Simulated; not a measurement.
What does this script print? It uses the Python package of the program (0.2.0).

`scan.py`:
```python
"""Potential curve of CH4BNSn along one bond."""

import logging
import sys

import dft as az
import numpy as np

logging.basicConfig(stream=sys.stdout, format="%(levelname)s %(message)s")
logger = logging.getLogger("dft_job")
logger.setLevel(logging.INFO)

BASIS = "def2-SVP"
METHOD = "mp2"

geometry_ang = [
    ("B", (-0.9591, 1.2482, -0.2522)),
    ("Sn", (-0.1384, -0.7395, -0.0806)),
    ("C", (1.8161, -0.5789, 0.5561)),
    ("N", (3.0195, -0.4831, 0.9255)),
    ("H", (-1.4074, 1.6629, -1.3263)),
    ("H", (-1.0672, 2.0135, 0.6806)),
    ("H", (-0.1517, -1.5316, -1.6338)),
    ("H", (-1.0196, -1.6485, 1.075)),
]
system = az.Crystal.molecule()
for symbol, xyz in geometry_ang:
    system = system.atom(symbol, xyz)

symbols = [site.symbol for site in system.cartesian_sites]
start = np.array([site.position_ang for site in system.cartesian_sites])
axis = (start[7] - start[1]) / np.linalg.norm(start[7] - start[1])
moving = [7]
lengths, energies = [1.508, 1.577, 1.646, 1.714, 1.783, 1.851, 1.92, 2.023], []
for length in lengths:
    xyz = start.copy()
    xyz[moving] += (length - np.linalg.norm(start[7] - start[1])) * axis
    point = az.Crystal.molecule()
    for symbol, xyz in zip(symbols, xyz):
        point = point.atom(symbol, xyz.tolist())
    model = point.calculation()
    model = model.basis(gaussian=BASIS)
    model = model.correlation(METHOD)
    summary = model.run(threads=1).report
    energies.append(summary["free_energy_ev"])
    logger.info(f"r = {length:6.3f} A  E = {energies[-1]:.5f} eV  <S^2> = {abs(summary['mean_field']['state']['spin_squared']):.3f}")

# quartic fit about the minimum
fit = np.polynomial.Polynomial.fit(lengths, np.array(energies) - min(energies), 4).convert()
roots = [r.real for r in fit.deriv().roots() if abs(r.imag) < 1e-9 and fit.deriv(2)(r.real) > 0]
r_e = min(roots, key=lambda r: abs(r - lengths[int(np.argmin(energies))]))
logger.info(f"minimum of the fit at {r_e:.4f} A, force constant {fit.deriv(2)(r_e):.2f} eV/A^2")
```

```console
$ python scan.py
INFO r =  1.508 A  E = -9060.34590 eV  <S^2> = 0.000
INFO r =  1.577 A  E = -9060.56849 eV  <S^2> = 0.000
INFO r =  1.646 A  E = -9060.67809 eV  <S^2> = 0.000
INFO r =  1.714 A  E = -9060.70113 eV  <S^2> = 0.000
INFO r =  1.783 A  E = -9060.65843 eV  <S^2> = 0.000
INFO r =  1.851 A  E = -9060.56675 eV  <S^2> = 0.000
INFO r =  1.920 A  E = -9060.43597 eV  <S^2> = 0.000
INFO r =  2.023 A  E = -9060.19130 eV  <S^2> = 0.000
INFO minimum of the fit at 1.7012 A, force constant 14.77 eV/A^2
```

Caveats:
- Total energies depend on the basis set; only differences at equal settings carry meaning.
- The rest of the molecule is held rigid at a force-field or estimated start geometry, and the basis set is modest; single-reference methods fail as a bond breaks.
- def2 sets replace the cores of elements past krypton by effective core potentials.
- The orbitals are restricted, so S² is zero by construction.
- S² is that of the Hartree-Fock reference.
- Timing: 34 s on 1 thread of Intel(R) Xeon(R) Platinum 8259CL CPU @ 2.50GHz (Skylake/Cascade Lake) (shared host), peak memory 0.26 GiB.

(Lines on the test bed's own set-up are left out of the output.)
